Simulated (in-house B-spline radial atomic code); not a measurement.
**Hf: a test of the knot spacing (logarithmic)**

How far can the knot spacing (logarithmic) be changed before the Hf run goes wrong?

Program: in-house B-spline radial atomic code version 1. Level of theory: non-relativistic BP86, spin-polarised, spherical fractional occupations, point nucleus, basis-set limit. These are calculated values, not measurements, unless marked.

### Step 1. Starting point

* element: hafnium (Z = 72)
* charge: 0
* electrons: 72
* configuration: [Xe] 4f14 5d2 6s2
* Hamiltonian: non-relativistic
* nucleus: point

Outer shells as boxes (Hund's rule):

[Xe] 4f14 5d2 6s2
```
[Xe] core
4f [↑↓][↑↓][↑↓][↑↓][↑↓][↑↓][↑↓]
5d [↑ ][↑ ][  ][  ][  ]
6s [↑↓]
```

Where spins are not typed, each open shell is filled with up spins first.

A run counts as converged when the orbital gradient is under the tolerance times 72 hartree (or under the basis's noise floor) and the energy moved by less than 1e-8 hartree times the root of its size. Energy differences under 4e-05 hartree are noise.

Settings of the run:

```ini
Z = 72
electrons = 72.0
configuration = [Xe] 4f14 5d2 6s2
hamiltonian = nr
method = b88,p86
spin_polarised = True
knot_spacing = 0.22
spline_order = 8
gauss_points = 12
box_radius = 50
max_iterations = 70
damping = 0.5
damped_steps = 3
diis_vectors = 10
tolerance = 1e-08
start = Thomas-Fermi
```

The reference is known from an earlier run: -14326.747510 hartree in all. Up to eight levels, counted from the top:

| orbital | occupation | energy (eV) | <r> (bohr) |
| --- | --- | --- | --- |
| 5s down | 1 | -55.245 | 1.239 |
| 5p up | 3 | -34.211 | 1.396 |
| 5p down | 3 | -33.275 | 1.388 |
| 4f up | 7 | -23.540 | 0.6533 |
| 4f down | 7 | -23.393 | 0.6503 |
| 6s up | 1 | -4.785 | 3.696 |
| 5d up | 2 | -4.297 | 2.310 |
| 6s down | 1 | -4.154 | 3.867 |

### Step 2. Knot spacing (logarithmic) 0.1

Changes to the settings of step 1:

```diff
@@ -6,3 +6,3 @@
 spin_polarised = True
-knot_spacing = 0.22
+knot_spacing = 0.1
 spline_order = 8
```

Command:

```bash
$ python run_scf.py task.json out
```

The settings of every run stand in task.json; they run in order.

Results of the run (chosen fields of its result record, rounded):

```text
{
  "status": "converged",
  "scf [iteration, energy, orbital gradient]": [
    [1, -14324.7973069, 0.416],
    [2, -14326.3728239, 0.0862],
    [3, -14326.6973577, 0.022],
    [4, -14326.7352614, 0.0126],
    [5, -14326.7015913, 0.0199],
    [6, -14326.7428542, 0.00619],
    [7, -14326.7475152, 5.6e-05],
    [8, -14326.7475157, 2.66e-05],
    [9, -14326.7475159, 1.29e-06],
    [10, -14326.7475159, 2.53e-07]
  ],
  "energy [hartree]": {"total": -14326.7475159, "kinetic": 14322.7789164, "nuclear": -34116.1211361, "coulomb": 5761.45895497, "xc": -294.864251285},
  "orbitals [hartree, bohr; first row names the columns]": [
    ["name", "occ", "eps", "<r>"],
    ["1s up", 1.0, -2212.6299, 0.021044],
    ["1s down", 1.0, -2212.6299, 0.021044],
    ["2s up", 1.0, -361.26362, 0.089025],
    ["2s down", 1.0, -361.2612, 0.089025],
    ["2p up", 3.0, -345.82771, 0.075337],
    ["2p down", 3.0, -345.82592, 0.075336],
    ["3s up", 1.0, -81.588996, 0.22676],
    ["3s down", 1.0, -81.588632, 0.22675],
    ["3p up", 3.0, -74.484914, 0.21673],
    ["3p down", 3.0, -74.484465, 0.21673],
    ["3d up", 5.0, -61.239131, 0.19044],
    ["3d down", 5.0, -61.237858, 0.19044],
    ["4s up", 1.0, -15.923419, 0.50798],
    ["4s down", 1.0, -15.922023, 0.50797],
    ["4p up", 3.0, -12.995127, 0.51655],
    ["4p down", 3.0, -12.993635, 0.51654],
    ["4d up", 5.0, -7.6822149, 0.53762],
    ["4d down", 5.0, -7.6802654, 0.53753],
    ["5s up", 1.0, -2.0587056, 1.2438],
    ["5s down", 1.0, -2.0302127, 1.2386],
    ["5p up", 3.0, -1.2572201, 1.3957],
    ["5p down", 3.0, -1.2228201, 1.3883],
    ["4f up", 7.0, -0.86509019, 0.65335],
    ["4f down", 7.0, -0.8596926, 0.65029],
    ["5d up", 2.0, -0.15789954, 2.31],
    ["6s up", 1.0, -0.17585874, 3.6961],
    ["6s down", 1.0, -0.15264917, 3.8669]
  ],
  "sum_r [bohr^k]": {"-1": 473.835, "1": 45.96444, "2": 76.61853},
  "energy_minus_base [hartree]": -5.48291791e-06
}
```

Run time: 0.57 s. Hardware: 1 thread, shared host.

energy_minus_base is the energy less that of the reference run.

### Step 3. Knot spacing (logarithmic) 0.15

Changes to the settings of step 2:

```diff
@@ -6,3 +6,3 @@
 spin_polarised = True
-knot_spacing = 0.1
+knot_spacing = 0.15
 spline_order = 8
```

From the record:

```text
{
  "status": "converged",
  "scf [iteration, energy, orbital gradient]": [
    [1, -14324.7973017, 0.62],
    [2, -14326.3728248, 0.129],
    [3, -14326.6973591, 0.033],
    [4, -14326.735261, 0.0189],
    [5, -14326.7015909, 0.0293],
    [6, -14326.7428539, 0.00919],
    [7, -14326.7475149, 8.38e-05],
    [8, -14326.7475154, 3.97e-05],
    [9, -14326.7475156, 1.89e-06],
    [10, -14326.7475156, 3.76e-07]
  ],
  "energy [hartree]": {"total": -14326.7475156, "kinetic": 14322.7789129, "nuclear": -34116.1211311, "coulomb": 5761.45895334, "xc": -294.864250702},
  "orbitals [hartree, bohr; first row names the columns]": [
    ["name", "occ", "eps", "<r>"],
    ["1s up", 1.0, -2212.6299, 0.021044],
    ["1s down", 1.0, -2212.6299, 0.021044],
    ["2s up", 1.0, -361.26362, 0.089025],
    ["2s down", 1.0, -361.2612, 0.089025],
    ["2p up", 3.0, -345.82771, 0.075337],
    ["2p down", 3.0, -345.82592, 0.075336],
    ["3s up", 1.0, -81.588996, 0.22676],
    ["3s down", 1.0, -81.588632, 0.22675],
    ["3p up", 3.0, -74.484914, 0.21673],
    ["3p down", 3.0, -74.484465, 0.21673],
    ["3d up", 5.0, -61.239131, 0.19044],
    ["3d down", 5.0, -61.237858, 0.19044],
    ["4s up", 1.0, -15.923419, 0.50798],
    ["4s down", 1.0, -15.922023, 0.50797],
    ["4p up", 3.0, -12.995127, 0.51655],
    ["4p down", 3.0, -12.993635, 0.51654],
    ["4d up", 5.0, -7.6822149, 0.53762],
    ["4d down", 5.0, -7.6802654, 0.53753],
    ["5s up", 1.0, -2.0587056, 1.2438],
    ["5s down", 1.0, -2.0302126, 1.2386],
    ["5p up", 3.0, -1.2572201, 1.3957],
    ["5p down", 3.0, -1.2228201, 1.3883],
    ["4f up", 7.0, -0.8650902, 0.65335],
    ["4f down", 7.0, -0.85969262, 0.65029],
    ["5d up", 2.0, -0.15789953, 2.31],
    ["6s up", 1.0, -0.17585875, 3.6961],
    ["6s down", 1.0, -0.15264917, 3.8669]
  ],
  "sum_r [bohr^k]": {"-1": 473.835, "1": 45.96444, "2": 76.61853},
  "energy_minus_base [hartree]": -5.14020576e-06
}
```

It took 0.32 s on 1 thread, shared host.

### Step 4. Knot spacing (logarithmic) 0.3

Changes to the settings of step 3:

```diff
@@ -6,3 +6,3 @@
 spin_polarised = True
-knot_spacing = 0.15
+knot_spacing = 0.3
 spline_order = 8
```

From the record:

```text
{
  "status": "converged",
  "scf [iteration, energy, orbital gradient]": [
    [1, -14324.7972516, 1.21],
    [2, -14326.3727269, 0.237],
    [3, -14326.6972411, 0.0599],
    [4, -14326.7351531, 0.0343],
    [5, -14326.7014702, 0.0576],
    [6, -14326.7427457, 0.0181],
    [7, -14326.7474066, 0.000164],
    [8, -14326.7474071, 7.35e-05],
    [9, -14326.7474073, 3.3e-06],
    [10, -14326.7474073, 6.93e-07]
  ],
  "energy [hartree]": {"total": -14326.7474073, "kinetic": 14322.7799474, "nuclear": -34116.1227681, "coulomb": 5761.45956524, "xc": -294.864151833},
  "orbitals [hartree, bohr; first row names the columns]": [
    ["name", "occ", "eps", "<r>"],
    ["1s up", 1.0, -2212.6298, 0.021044],
    ["1s down", 1.0, -2212.6299, 0.021044],
    ["2s up", 1.0, -361.2636, 0.089025],
    ["2s down", 1.0, -361.26118, 0.089025],
    ["2p up", 3.0, -345.82769, 0.075337],
    ["2p down", 3.0, -345.8259, 0.075336],
    ["3s up", 1.0, -81.588977, 0.22676],
    ["3s down", 1.0, -81.588613, 0.22675],
    ["3p up", 3.0, -74.484897, 0.21673],
    ["3p down", 3.0, -74.484448, 0.21673],
    ["3d up", 5.0, -61.239115, 0.19044],
    ["3d down", 5.0, -61.237843, 0.19044],
    ["4s up", 1.0, -15.923404, 0.50798],
    ["4s down", 1.0, -15.922007, 0.50797],
    ["4p up", 3.0, -12.995115, 0.51655],
    ["4p down", 3.0, -12.993623, 0.51654],
    ["4d up", 5.0, -7.6822082, 0.53762],
    ["4d down", 5.0, -7.6802586, 0.53753],
    ["5s up", 1.0, -2.0587059, 1.2438],
    ["5s down", 1.0, -2.0302133, 1.2386],
    ["5p up", 3.0, -1.2572205, 1.3957],
    ["5p down", 3.0, -1.2228211, 1.3883],
    ["4f up", 7.0, -0.8650877, 0.65335],
    ["4f down", 7.0, -0.85969009, 0.65029],
    ["5d up", 2.0, -0.15789954, 2.31],
    ["6s up", 1.0, -0.17585928, 3.6961],
    ["6s down", 1.0, -0.15264796, 3.8669]
  ],
  "sum_r [bohr^k]": {"-1": 473.835, "1": 45.96444, "2": 76.61857},
  "energy_minus_base [hartree]": 0.000103126764
}
```

Run time: 0.19 s. Hardware: 1 thread, shared host.

### Step 5. Knot spacing (logarithmic) 0.4

Changes to the settings of step 4:

```diff
@@ -6,3 +6,3 @@
 spin_polarised = True
-knot_spacing = 0.3
+knot_spacing = 0.4
 spline_order = 8
```

From the record:

```text
{
  "status": "converged",
  "scf [iteration, energy, orbital gradient]": [
    [1, -14324.7853437, 1.52],
    [2, -14326.3593882, 0.312],
    [3, -14326.6839876, 0.0757],
    [4, -14326.7219585, 0.0459],
    [5, -14326.6881531, 0.0712],
    [6, -14326.7295773, 0.023],
    [7, -14326.7342486, 0.000213],
    [8, -14326.7342491, 9.94e-05],
    [9, -14326.7342493, 4.23e-06],
    [10, -14326.7342493, 9.06e-07],
    [11, -14326.7342493, 4.73e-07]
  ],
  "energy [hartree]": {"total": -14326.7342493, "kinetic": 14322.7856551, "nuclear": -34116.0957232, "coulomb": 5761.44205492, "xc": -294.866236116},
  "orbitals [hartree, bohr; first row names the columns]": [
    ["name", "occ", "eps", "<r>"],
    ["1s up", 1.0, -2212.6302, 0.021044],
    ["1s down", 1.0, -2212.6302, 0.021044],
    ["2s up", 1.0, -361.26358, 0.089026],
    ["2s down", 1.0, -361.26116, 0.089026],
    ["2p up", 3.0, -345.82801, 0.075337],
    ["2p down", 3.0, -345.82621, 0.075337],
    ["3s up", 1.0, -81.589189, 0.22677],
    ["3s down", 1.0, -81.588823, 0.22676],
    ["3p up", 3.0, -74.485393, 0.21674],
    ["3p down", 3.0, -74.484942, 0.21673],
    ["3d up", 5.0, -61.239806, 0.19044],
    ["3d down", 5.0, -61.238533, 0.19044],
    ["4s up", 1.0, -15.92234, 0.508],
    ["4s down", 1.0, -15.920945, 0.508],
    ["4p up", 3.0, -12.994524, 0.51656],
    ["4p down", 3.0, -12.993031, 0.51654],
    ["4d up", 5.0, -7.6819817, 0.53761],
    ["4d down", 5.0, -7.6800307, 0.53753],
    ["5s up", 1.0, -2.0586465, 1.2438],
    ["5s down", 1.0, -2.0301507, 1.2386],
    ["5p up", 3.0, -1.2572663, 1.3958],
    ["5p down", 3.0, -1.2228616, 1.3884],
    ["4f up", 7.0, -0.86507911, 0.65333],
    ["4f down", 7.0, -0.85967952, 0.65027],
    ["5d up", 2.0, -0.15795013, 2.3098],
    ["6s up", 1.0, -0.17583316, 3.6964],
    ["6s down", 1.0, -0.15262947, 3.8673]
  ],
  "sum_r [bohr^k]": {"-1": 473.8347, "1": 45.96484, "2": 76.62219},
  "energy_minus_base [hartree]": 0.0132611746
}
```

It took 0.18 s on 1 thread, shared host.

### Step 6. Knot spacing (logarithmic) 0.55

Changes to the settings of step 5:

```diff
@@ -6,3 +6,3 @@
 spin_polarised = True
-knot_spacing = 0.4
+knot_spacing = 0.55
 spline_order = 8
```

From the record:

```text
{
  "status": "converged",
  "scf [iteration, energy, orbital gradient]": [
    [1, -14322.4197386, 1.94],
    [2, -14324.0095057, 0.486],
    [3, -14324.3831937, 0.113],
    [4, -14324.4364589, 0.0742],
    [5, -14324.3805696, 0.122],
    [6, -14324.4498979, 0.0324],
    [7, -14324.4552306, 0.000245],
    [8, -14324.4552309, 0.00016],
    [9, -14324.4552311, 4.45e-06],
    [10, -14324.4552311, 5.83e-07]
  ],
  "energy [hartree]": {"total": -14324.4552311, "kinetic": 14318.5109055, "nuclear": -34104.3061527, "coulomb": 5756.0142525, "xc": -294.674236363},
  "orbitals [hartree, bohr; first row names the columns]": [
    ["name", "occ", "eps", "<r>"],
    ["1s up", 1.0, -2212.7797, 0.021045],
    ["1s down", 1.0, -2212.7798, 0.021045],
    ["2s up", 1.0, -361.43051, 0.089039],
    ["2s down", 1.0, -361.42809, 0.089039],
    ["2p up", 3.0, -345.99959, 0.075344],
    ["2p down", 3.0, -345.99779, 0.075344],
    ["3s up", 1.0, -81.518578, 0.22903],
    ["3s down", 1.0, -81.518149, 0.22903],
    ["3p up", 3.0, -74.543938, 0.218],
    ["3p down", 3.0, -74.543451, 0.218],
    ["3d up", 5.0, -61.410672, 0.1907],
    ["3d down", 5.0, -61.409394, 0.1907],
    ["4s up", 1.0, -15.801313, 0.51329],
    ["4s down", 1.0, -15.799983, 0.51328],
    ["4p up", 3.0, -12.943551, 0.51877],
    ["4p down", 3.0, -12.942086, 0.51875],
    ["4d up", 5.0, -7.6787896, 0.53722],
    ["4d down", 5.0, -7.6768104, 0.53713],
    ["5s up", 1.0, -2.0467493, 1.2477],
    ["5s down", 1.0, -2.0179952, 1.2425],
    ["5p up", 3.0, -1.2551195, 1.3979],
    ["5p down", 3.0, -1.2205447, 1.3906],
    ["4f up", 7.0, -0.87421263, 0.65059],
    ["4f down", 7.0, -0.86879498, 0.64757],
    ["5d up", 2.0, -0.15991453, 2.3024],
    ["6s up", 1.0, -0.17497577, 3.7069],
    ["6s down", 1.0, -0.15201737, 3.8792]
  ],
  "sum_r [bohr^k]": {"-1": 473.6709, "1": 45.98961, "2": 76.784},
  "energy_minus_base [hartree]": 2.29227937
}
```

It took 0.15 s on 1 thread, shared host.

(Part 1 of 2 ends here.)
